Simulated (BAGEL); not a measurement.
**[CSO3F3]− (SMILES [O-]S(=O)(=O)C(F)(F)F), step by step**

Wanted: the energy (HF/def2-SVP), then the energy (NEVPT2(2,2)/def2-SVP) of [CSO3F3]−. 

The calculation is run with BAGEL 1.2.2.

**1. The structure to begin with**

[CSO3F3]− has 8 atoms, charge -1, and is taken as a singlet. SMILES: `[O-]S(=O)(=O)C(F)(F)F`. The S2–O4 distance was set to 3.327 Å, away from the relaxed value. At this shape the atoms don't form one bonded unit as the SMILES string has it.

Bond lengths: O1–S2 1.447 Å, S2–O3 1.447 Å, S2–C5 1.853 Å, C5–F6 1.341 Å, C5–F7 1.341 Å, C5–F8 1.341 Å. Angles: O1–S2–O3 115.5°, O1–S2–C5 102.4°, O3–S2–C5 102.4°, S2–C5–F6 111.9°, S2–C5–F7 111.9°, S2–C5–F8 111.9°, F6–C5–F7 106.9°, F6–C5–F8 106.9°, F7–C5–F8 106.9°.

**2. A single-point energy at HF/def2-SVP (density fitting with svp-jkfit) (run 1)**

hf.json reads:

```json
{ "bagel" : [

{
  "title" : "molecule",
  "basis" : "svp",
  "df_basis" : "svp-jkfit",
  "angstrom" : true,
  "geometry" : [
    { "atom" : "O", "xyz" : [      -0.892375,      -1.571454,       2.349492 ] },
    { "atom" : "S", "xyz" : [       0.074245,      -0.632824,       1.822742 ] },
    { "atom" : "O", "xyz" : [       1.181855,      -0.320404,       2.699352 ] },
    { "atom" : "O", "xyz" : [       0.853150,      -1.026290,      -1.388190 ] },
    { "atom" : "C", "xyz" : [      -0.881125,       0.955236,       1.808162 ] },
    { "atom" : "F", "xyz" : [      -1.294585,       1.301976,       3.036222 ] },
    { "atom" : "F", "xyz" : [      -0.147825,       1.976336,       1.340252 ] },
    { "atom" : "F", "xyz" : [      -1.975125,       0.874226,       1.036212 ] }
  ]
},

{
  "title" : "hf",
  "charge" : -1
},

{
  "title" : "print",
  "file" : "orbitals.molden",
  "orbitals" : true
}

]}
```

The run is started by

```console
$ BAGEL_NUM_THREADS=1 BAGEL hf.json > hf.out
```

The program printed:

```text
* using 1 threads per process

  ===============================================================
  ===============================================================

  *** Geometry ***

  { "atom" : "O", "xyz" : [     -1.686344,     -2.969618,      4.439896 ] },
  { "atom" : "S", "xyz" : [      0.140303,     -1.195864,      3.444483 ] },
  { "atom" : "O", "xyz" : [      2.233382,     -0.605476,      5.101036 ] },
  { "atom" : "O", "xyz" : [      1.612220,     -1.939407,     -2.623299 ] },
  { "atom" : "C", "xyz" : [     -1.665085,      1.805134,      3.416931 ] },
  { "atom" : "F", "xyz" : [     -2.446411,      2.460378,      5.737628 ] },
  { "atom" : "F", "xyz" : [     -0.279349,      3.734734,      2.532709 ] },
  { "atom" : "F", "xyz" : [     -3.732445,      1.652048,      1.958157 ] },

  Number of auxiliary basis functions:      665

  Since a DF basis is specified, we compute 2- and 3-index integrals:
    o Being stored without compression. Storage requirement is 0.072 GB

  Number of basis functions:      116
  Number of electrons      :       73

    * METHOD: MOLECULE                             0.34

  *** RHF ***

  === Nuclear Repulsion ===
   503.3522165156

      * DIIS with orbital gradients will be used.

  === RHF iteration (svp) ===
      0       -955.89549753          0.02822646           0.16
      1       -947.96465646          0.04125722           0.15
      2       -956.16673649          0.01947907           0.15
      3       -956.55659160          0.01358780           0.15
      4       -957.36089728          0.00615325           0.15
      5       -957.41994211          0.00462835           0.15
      6       -957.45439239          0.00247837           0.15
      7       -957.46593103          0.00059373           0.15
      8       -957.46711697          0.00024231           0.15
      9       -957.46756601          0.00007883           0.15
     10       -957.46760353          0.00002005           0.15
     11       -957.46760439          0.00000720           0.15
     12       -957.46760453          0.00000405           0.15
     13       -957.46760458          0.00000205           0.15
     14       -957.46760461          0.00000159           0.15
     15       -957.46760462          0.00000150           0.15
     16       -957.46760464          0.00000147           0.15
     17       -957.46760466          0.00000144           0.15
     18       -957.46760473          0.00000135           0.15
     19       -957.46760490          0.00000107           0.15
     20       -957.46760509          0.00000063           0.15
     21       -957.46760515          0.00000029           0.15
     22       -957.46760515          0.00000012           0.15
     23       -957.46760516          0.00000005           0.15
     24       -957.46760516          0.00000003           0.14
     25       -957.46760516          0.00000001           0.15
     26       -957.46760516          0.00000001           0.14
    * SCF iteration converged.

    * Permanent dipole moment:
           (    0.514975,    -1.202055,     1.245187) a.u.

    * METHOD: HF                                   4.30

    * METHOD: PRINT                                0.02

  ===============================================================
```

Wall time 5.1 s (1 thread of AMD EPYC 9R45 (Zen 5), shared host); peak memory 0.25 GiB.

**3. A single-point energy at NEVPT2(2,2)/def2-SVP (density fitting with svp-jkfit) (run 2)**

input.json reads:

```json
{ "bagel" : [

{
  "title" : "molecule",
  "basis" : "svp",
  "df_basis" : "svp-jkfit",
  "angstrom" : "true",
  "geometry" : [
    { "atom" : "O", "xyz" : [      -0.892375,      -1.571454,       2.349492 ] },
    { "atom" : "S", "xyz" : [       0.074245,      -0.632824,       1.822742 ] },
    { "atom" : "O", "xyz" : [       1.181855,      -0.320404,       2.699352 ] },
    { "atom" : "O", "xyz" : [       0.853150,      -1.026290,      -1.388190 ] },
    { "atom" : "C", "xyz" : [      -0.881125,       0.955236,       1.808162 ] },
    { "atom" : "F", "xyz" : [      -1.294585,       1.301976,       3.036222 ] },
    { "atom" : "F", "xyz" : [      -0.147825,       1.976336,       1.340252 ] },
    { "atom" : "F", "xyz" : [      -1.975125,       0.874226,       1.036212 ] }
  ]
},

{ "title" : "hf", "charge" : -1 },

{ "title" : "casscf", "nstate" : 1, "nact" : 2, "nclosed" : 36, "charge" : -1, "active" : [32, 38], "maxiter" : 200, "natocc" : "true" },

{
  "title" : "nevpt2",
  "nstate" : 1,
  "nact" : 2,
  "nclosed" : 36,
  "charge" : -1,
  "active" : [32, 38],
  "maxiter" : 200,
  "natocc" : "true",
  "ncore" : 12
},

{ "title" : "print", "file" : "orbitals.molden", "orbitals" : "true" }

]}
```

The run is started by

```console
$ BAGEL_NUM_THREADS=1 BAGEL input.json > input.out
```

The program printed:

```text
* using 1 threads per process

  ===============================================================
  ===============================================================

  *** Geometry ***

  { "atom" : "O", "xyz" : [     -1.686344,     -2.969618,      4.439896 ] },
  { "atom" : "S", "xyz" : [      0.140303,     -1.195864,      3.444483 ] },
  { "atom" : "O", "xyz" : [      2.233382,     -0.605476,      5.101036 ] },
  { "atom" : "O", "xyz" : [      1.612220,     -1.939407,     -2.623299 ] },
  { "atom" : "C", "xyz" : [     -1.665085,      1.805134,      3.416931 ] },
  { "atom" : "F", "xyz" : [     -2.446411,      2.460378,      5.737628 ] },
  { "atom" : "F", "xyz" : [     -0.279349,      3.734734,      2.532709 ] },
  { "atom" : "F", "xyz" : [     -3.732445,      1.652048,      1.958157 ] },

  Number of auxiliary basis functions:      665

  Since a DF basis is specified, we compute 2- and 3-index integrals:
    o Being stored without compression. Storage requirement is 0.072 GB

  Number of basis functions:      116
  Number of electrons      :       73

    * METHOD: MOLECULE                             0.33

  *** RHF ***

  === Nuclear Repulsion ===
   503.3522165156

      * DIIS with orbital gradients will be used.

  === RHF iteration (svp) ===
      0       -955.89549753          0.02822646           0.16
      1       -947.96465646          0.04125722           0.14
      2       -956.16673649          0.01947907           0.15
      3       -956.55659160          0.01358780           0.14
      4       -957.36089728          0.00615325           0.15
      5       -957.41994211          0.00462835           0.15
      6       -957.45439239          0.00247837           0.14
      7       -957.46593103          0.00059373           0.14
      8       -957.46711697          0.00024231           0.14
      9       -957.46756601          0.00007883           0.14
     10       -957.46760353          0.00002005           0.14
     11       -957.46760439          0.00000720           0.14
     12       -957.46760453          0.00000405           0.14
     13       -957.46760458          0.00000205           0.15
     14       -957.46760461          0.00000159           0.15
     15       -957.46760462          0.00000150           0.15
     16       -957.46760464          0.00000147           0.15
     17       -957.46760466          0.00000144           0.15
     18       -957.46760473          0.00000135           0.15
     19       -957.46760490          0.00000107           0.15
     20       -957.46760509          0.00000063           0.14
     21       -957.46760515          0.00000029           0.15
     22       -957.46760515          0.00000012           0.14
     23       -957.46760516          0.00000005           0.14
     24       -957.46760516          0.00000003           0.15
     25       -957.46760516          0.00000001           0.15
     26       -957.46760516          0.00000001           0.15
    * SCF iteration converged.

    * Permanent dipole moment:
           (    0.514975,    -1.202055,     1.245187) a.u.

    * METHOD: HF                                   4.21

  ---------------------------
      CASSCF calculation
  ---------------------------

    ==== Active orbitals : =====
         Orbital 32
         Orbital 38
    ============================

    * nstate   :      1
    * nclosed  :     36
    * nact     :      2
    * nvirt    :     78
  === CASSCF iteration (svp) ===

    * Using the second-order algorithm

      0  0      -957.46760961     1.97e-06      0.03

      1  0      -957.47269692     6.42e-04      0.73

      2  0      -957.48329636     7.47e-04      1.04

      3  0      -957.48433426     4.74e-04      1.23

      4  0      -957.48684744     1.94e-04      0.91

      5  0      -957.48707631     3.26e-05      0.99

      6  0      -957.48708320     1.83e-05      0.95

      7  0      -957.48708348     1.83e-05      1.70

      8  0      -957.48708373     1.79e-05      1.58

      9  0      -957.48708396     1.74e-05      1.80

     10  0      -957.48708419     1.69e-05      1.86

     11  0      -957.48708440     1.65e-05      1.40

     12  0      -957.48708460     1.61e-05      1.87

     13  0      -957.48708479     1.57e-05      1.40

     14  0      -957.48708497     1.52e-05      1.12

     15  0      -957.48708514     1.49e-05      1.11

     16  0      -957.48708531     1.45e-05      1.11

     17  0      -957.48708546     1.41e-05      1.11

     18  0      -957.48708561     1.37e-05      1.08

     19  0      -957.48708575     1.34e-05      1.14
[... 293 further lines ...]
    166  0      -957.48708834     2.85e-07      0.89

    167  0      -957.48708834     2.78e-07      0.97

    168  0      -957.48708834     2.71e-07      0.91

    169  0      -957.48708834     2.64e-07      0.95

    170  0      -957.48708834     2.57e-07      0.93

    171  0      -957.48708834     2.50e-07      0.94

    172  0      -957.48708834     2.44e-07      0.92

    173  0      -957.48708834     2.37e-07      0.98

    174  0      -957.48708834     2.31e-07      0.90

    175  0      -957.48708834     2.25e-07      0.92

    176  0      -957.48708834     2.19e-07      0.92

    177  0      -957.48708834     2.14e-07      0.90

    178  0      -957.48708834     2.08e-07      0.88

    179  0      -957.48708834     2.03e-07      0.96
[... 27 lines of this table left out ...]
    193  0      -957.48708834     1.41e-07      0.89

    194  0      -957.48708834     1.37e-07      0.86

    195  0      -957.48708834     1.33e-07      0.89

    196  0      -957.48708834     1.30e-07      0.86

    197  0      -957.48708834     1.27e-07      0.90

    198  0      -957.48708834     1.23e-07      0.90

    199  0      -957.48708834     1.20e-07      1.52

  ERROR: EXCEPTION RAISED:  Max iteration reached during the second-order optimization.
```

Wall time 3.5 min (1 thread of AMD EPYC 9R45 (Zen 5), shared host); peak memory 0.27 GiB.

The run stopped without converging.

**4. Summary of results**

| quantity | value |
| --- | --- |
| run 1, HF/def2-SVP: total energy | -957.46761 Eh |
| run 1, HF/def2-SVP: HOMO energy | -4.32 eV |
| run 1, HF/def2-SVP: LUMO energy | 3.82 eV |
| run 1, HF/def2-SVP: HOMO–LUMO gap (to an unbound level, set by the basis) | 8.14 eV |
| run 2, NEVPT2(2,2)/def2-SVP | no result (not converged) |

What this shows: 1 of the 2 runs gave no usable result.
